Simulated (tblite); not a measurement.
**One shape, several levels: C2H5AlF (SMILES [CH2][Al]([CH3])[F])**

Wanted: a comparison of 3 runs (IPEA1-xTB, GFN2-xTB, GFN1-xTB) of C2H5AlF. 

The calculation is run with tblite 0.8.0.

12 further runs of the same task are left out: 12 set aside as unsound or not needed.

## Step 1: Starting point

C2H5AlF: 9 atoms, total charge 0, spin state doublet. As SMILES, `[CH2][Al]([CH3])[F]`. One bond was lengthened or shortened from a relaxed shape.

Bond lengths: C1–Al2 1.918 Å, Al2–C3 1.939 Å, Al2–F4 1.906 Å, C1–H5 1.088 Å, C1–H6 1.089 Å, C3–H7 1.094 Å, C3–H8 1.094 Å, C3–H9 1.093 Å. Some angles: C1–Al2–C3 125.9°, C1–Al2–F4 116.2°, C3–Al2–F4 117.9°, Al2–C1–H5 124.0°, Al2–C1–H6 123.9°, Al2–C3–H7 111.0°, Al2–C3–H8 110.9°, Al2–C3–H9 112.4°, H5–C1–H6 112.2°, H7–C3–H8 106.5°.

## Step 2: Energy and gradient at IPEA1-xTB (run 1)

Input file job.py:

```python
import json
import numpy as np
from ase import Atoms
from ase.units import Bohr
from tblite.ase import TBLite
from ase.units import kcal, mol as mol_
from ase.units import Debye

system = Atoms(["C", "Al", "C", "F", "H", "H", "H", "H", "H"], positions=Bohr * np.array([
    [-1.257316, 3.277891, -1.173134],
    [-0.173369, -0.154230, -0.750781],
    [1.187045, -1.616122, 2.321536],
    [-0.478479, -2.285435, -3.637156],
    [-2.013962, 4.036994, -2.928312],
    [-1.186640, 4.693862, 0.317859],
    [0.022218, -3.198768, 2.966500],
    [3.084519, -2.374091, 2.001794],
    [1.301940, -0.244181, 3.860529],
]))
start = system.get_positions()

system.calc = TBLite(
    method="IPEA1-xTB",
    multiplicity=2,
    accuracy=0.1,
    spin_polarization=1.0,
)
print(f"Potential energy: {system.get_potential_energy() / (kcal / mol_):.6f} kcal/mol")
print(f"Dipole: {np.linalg.norm(system.get_dipole_moment()) / Debye:.4f} D")
for a, q in zip(system, system.get_charges()):
    print(f"{a.symbol}{a.index + 1} {q:+.4f}")
print("Forces (eV/angstrom):")
for a, F in zip(system, system.get_forces()):
    print(f"{a.symbol:<2} {F[0]:11.6f} {F[1]:11.6f} {F[2]:11.6f}")
json.dump(dict(energy=system.get_potential_energy(), forces=system.get_forces().tolist(), dipole=system.get_dipole_moment().tolist(), charges=system.get_charges().tolist(),
               symbols=system.get_chemical_symbols(), start=start.tolist(), final=system.positions.tolist()), open("results.json", "w"))
```

Launch:

```bash
$ python job.py
```

The program printed:

```text
------------------------------------------------------------
  cycle        total energy    energy error   density error
------------------------------------------------------------
      1     -14.19602537156  -1.4339448E+01   3.8074406E-01
      2     -14.27825362584  -8.2228254E-02   1.9288555E-01
      3     -14.25988709138   1.8366534E-02   1.1500743E-01
      4     -14.29264317992  -3.2756089E-02   1.9961399E-02
      5     -14.29463603698  -1.9928571E-03   8.7304387E-03
      6     -14.29514979637  -5.1375939E-04   4.8631441E-03
      7     -14.29516569269  -1.5896318E-05   2.2339599E-03
      8     -14.29517645197  -1.0759280E-05   1.3182360E-03
      9     -14.29518790143  -1.1449460E-05   7.1480466E-05
     10     -14.29518791128  -9.8510604E-09   1.6233632E-05
     11     -14.29518791166  -3.7957726E-10   6.4732968E-06
     12     -14.29518791169  -2.5584868E-11   2.3452526E-06
     13     -14.29518791169  -3.9417358E-12   3.1354965E-07
------------------------------------------------------------

 total:                                   0.010 sec
Potential energy: -8970.365846 kcal/mol
Dipole: 4.7824 D
C1 -0.0875
Al2 +0.3241
C3 -0.1066
F4 -0.3635
H5 +0.0476
H6 +0.0525
H7 +0.0439
H8 +0.0439
H9 +0.0456
Forces (eV/angstrom):
C    -0.054968   -0.365862   -0.503603
Al   -0.183804   -0.849686   -1.349025
C    -0.071826   -0.341171   -0.530705
F     0.181250    1.410453    1.844102
H    -0.072697    0.262616    0.000686
H    -0.027471    0.085874   -0.011861
H    -0.044589   -0.223042    0.219202
H     0.254259   -0.144211    0.129283
H     0.019844    0.165030    0.201919
```

Run time: 0.2 s. Hardware: 1 thread of Intel Xeon at 2.70GHz, shared host.

## Step 3: Energy and gradient at GFN2-xTB (run 2)

Input file job.py:

```python
import json
import numpy as np
from tblite.interface import Calculator
from tblite.interface import symbols_to_numbers

geometry = """
C     -0.665343     1.734585    -0.620796
Al    -0.091743    -0.081615    -0.397296
C      0.628157    -0.855215     1.228504
F     -0.253200    -1.209400    -1.924700
H     -1.065743     2.136285    -1.549596
H     -0.627943     2.483885     0.168204
H      0.011757    -1.692715     1.569804
H      1.632257    -1.256315     1.059304
H      0.688957    -0.129215     2.042904
"""
lines = [l.split() for l in geometry.strip().splitlines()]
symbols = [l[0] for l in lines]
numbers = np.array(symbols_to_numbers(symbols))
positions = np.array([l[1:4] for l in lines], float) / 0.52917721

xtb = Calculator("GFN2-xTB", numbers, positions, charge=0, uhf=1)
xtb.set("verbosity", 0)
xtb.set("accuracy", 0.1)
xtb.add("spin-polarization", 1.0)
sp = xtb.singlepoint()

print(f"Energy: {sp.get('energy') * 627.5095:.8f} kcal/mol")
eps = np.atleast_2d(sp.get("orbital-energies")) * 27.211386
occ = np.atleast_2d(sp.get("orbital-occupations"))
filled = occ.sum(axis=0) if eps.shape[0] == 1 else occ[0]
homo = np.nonzero(filled > 0.5)[0].max()
print(f"HOMO {eps[0, homo]:.4f} eV")
if homo + 1 < eps.shape[1]:
    print(f"LUMO {eps[0, homo + 1]:.4f} eV, gap {eps[0, homo + 1] - eps[0, homo]:.4f} eV")
mu = sp.get("dipole") * 2.541746
print(f"dipole: {np.linalg.norm(mu):.4f} D, components " + " ".join(f"{c:.4f}" for c in mu))
q = sp.get("charges")
g = sp.get("gradient")
print("atom     charge      dE/dx        dE/dy        dE/dz   (Eh/bohr)")
for i, s in enumerate(symbols):
    print(f"{s:<2}{i + 1:<3} {q[i]:9.4f} {g[i, 0]:12.7f} {g[i, 1]:12.7f} {g[i, 2]:12.7f}")
print(f"gradient norm {np.linalg.norm(g):.6f} Eh/bohr")
out = {k: np.asarray(sp.get(k)).tolist() for k in ("energy", "gradient", "charges", "dipole", "orbital-energies", "orbital-occupations")}
out.update(symbols=symbols, positions=(positions * 0.529177210903).tolist())
json.dump(out, open("results.json", "w"))
```

Launch:

```bash
$ python job.py
```

The program printed:

```text
Energy: -7909.24256960 kcal/mol
HOMO -10.3741 eV
LUMO -6.3964 eV, gap 3.9778 eV
dipole: 3.7720 D, components 0.3857 2.0949 3.1129
atom     charge      dE/dx        dE/dy        dE/dz   (Eh/bohr)
C 1     -0.1763    0.0031231   -0.0088936    0.0021114
Al2      0.3638    0.0069525    0.0323585    0.0513014
C 3     -0.2101   -0.0040090    0.0059334   -0.0076864
F 4     -0.3380   -0.0047944   -0.0324758   -0.0444526
H 5      0.0814   -0.0001801   -0.0003015   -0.0008513
H 6      0.0681    0.0002870    0.0010847    0.0018869
H 7      0.0731   -0.0012695    0.0004952   -0.0012182
H 8      0.0733   -0.0000262    0.0008624   -0.0016265
H 9      0.0647   -0.0000835    0.0009366    0.0005352
gradient norm 0.083655 Eh/bohr
```

Wall time 0.21 s (1 thread of Intel Xeon at 2.70GHz, shared host).

## Step 4: Energy and gradient at GFN1-xTB (run 3)

Input file geom.xyz:

```xyz
9

C     -0.665343     1.734585    -0.620796
Al    -0.091743    -0.081615    -0.397296
C      0.628157    -0.855215     1.228504
F     -0.253200    -1.209400    -1.924700
H     -1.065743     2.136285    -1.549596
H     -0.627943     2.483885     0.168204
H      0.011757    -1.692715     1.569804
H      1.632257    -1.256315     1.059304
H      0.688957    -0.129215     2.042904
```

Input file xtb_job.py:

```python
import json
import numpy as np
from tblite.interface import Calculator
from tblite.interface import symbols_to_numbers

symbols = list(map(str, np.loadtxt("geom.xyz", skiprows=2, usecols=0, dtype=str, ndmin=1)))
numbers = np.array(symbols_to_numbers(symbols))
positions = np.loadtxt("geom.xyz", skiprows=2, usecols=(1, 2, 3), ndmin=2) / 0.529177210903

xtb = Calculator("GFN1-xTB", numbers, positions, charge=0, uhf=1)
xtb.set("accuracy", 0.1)
sp = xtb.singlepoint()

print(f"Energy: {sp.get('energy'):.8f} Eh")
eps = np.atleast_2d(sp.get("orbital-energies")) * 27.211386
occ = np.atleast_2d(sp.get("orbital-occupations"))
filled = occ.sum(axis=0) if eps.shape[0] == 1 else occ[0]
homo = np.nonzero(filled > 0.5)[0].max()
print(f"HOMO {eps[0, homo]:.4f} eV")
if homo + 1 < eps.shape[1]:
    print(f"LUMO {eps[0, homo + 1]:.4f} eV, gap {eps[0, homo + 1] - eps[0, homo]:.4f} eV")
mu = sp.get("dipole") * 2.541746
print(f"Dipole moment: {np.linalg.norm(mu):.4f} D, components " + " ".join(f"{c:.4f}" for c in mu))
q = sp.get("charges")
g = sp.get("gradient")
print("atom     charge      dE/dx        dE/dy        dE/dz   (Eh/bohr)")
for i, s in enumerate(symbols):
    print(f"{s:<2}{i + 1:<3} {q[i]:9.4f} {g[i, 0]:12.7f} {g[i, 1]:12.7f} {g[i, 2]:12.7f}")
print(f"gradient norm {np.linalg.norm(g):.6f} Eh/bohr")
out = {k: np.asarray(sp.get(k)).tolist() for k in ("energy", "gradient", "charges", "dipole", "orbital-energies", "orbital-occupations")}
out.update(symbols=symbols, positions=(positions * 0.529177210903).tolist())
json.dump(out, open("results.json", "w"))
```

Launch:

```bash
$ python xtb_job.py
```

The program printed:

```text
------------------------------------------------------------
  cycle        total energy    energy error   density error
------------------------------------------------------------
      1     -13.23855856848  -1.3339216E+01   5.5020451E-01
      2     -13.29527167439  -5.6713106E-02   3.1516903E-01
      3     -13.28931551907   5.9561553E-03   7.3222602E-02
      4     -13.28088948827   8.4260308E-03   9.7020530E-02
      5     -13.30085956346  -1.9970075E-02   1.4885100E-02
      6     -13.30136817532  -5.0861187E-04   3.0909768E-03
      7     -13.30137660180  -8.4264769E-06   1.9956142E-03
      8     -13.30138311451  -6.5127074E-06   1.0204598E-03
      9     -13.30138532329  -2.2087808E-06   1.0589208E-04
     10     -13.30138534721  -2.3920135E-08   6.3280491E-06
     11     -13.30138534728  -6.7823080E-11   1.8431413E-06
------------------------------------------------------------

 total:                                   0.004 sec
Energy: -13.30138535 Eh
HOMO -10.6441 eV
LUMO -7.0334 eV, gap 3.6107 eV
Dipole moment: 4.4000 D, components 0.4828 2.3722 3.6742
atom     charge      dE/dx        dE/dy        dE/dz   (Eh/bohr)
C 1     -0.1441    0.0033026   -0.0037377    0.0072883
Al2      0.4400    0.0033587    0.0235017    0.0317779
C 3     -0.1832   -0.0030968    0.0089933   -0.0020077
F 4     -0.4031   -0.0037309   -0.0273125   -0.0364157
H 5      0.0631    0.0001129   -0.0015613   -0.0010319
H 6      0.0519   -0.0003043    0.0015752    0.0004290
H 7      0.0622    0.0006027    0.0003517   -0.0007556
H 8      0.0623   -0.0010253   -0.0000631   -0.0003066
H 9      0.0508    0.0007805   -0.0017472    0.0010223
gradient norm 0.062009 Eh/bohr
```

Run time: 0.19 s. Hardware: 1 thread of Intel Xeon at 2.70GHz, shared host.

## Step 5: The series

```tsv
run	level	spin polarization	energy (Eh)	dipole moment (D)	largest force (eV/Å)	wall time
1	IPEA1-xTB	1	-14.295188	4.78	2.329	0.2 s
2	GFN2-xTB	1	-12.604180	3.77	3.139	0.21 s
3	GFN1-xTB	–	-13.301385	4.40	2.349	0.19 s
```

## Step 6: Outcome

| quantity | value |
| --- | --- |
| run 3: total energy | -13.30139 Eh |
| run 3: dipole moment | 4.40 D |
| run 3: HOMO energy (as the program lists it) | -10.64 eV |
| run 3: LUMO energy (as the program lists it) | -7.03 eV |
| run 3: largest force on an atom | 2.349 eV/Å |

**Reading.** The dipole moment (its size) runs from 3.77 D (GFN2-xTB) to 4.78 D (IPEA1-xTB). Force-field and semi-empirical energies have zeros of their own, so their totals don't compare. All runs together took 0.6 s, the longest 0.21 s.
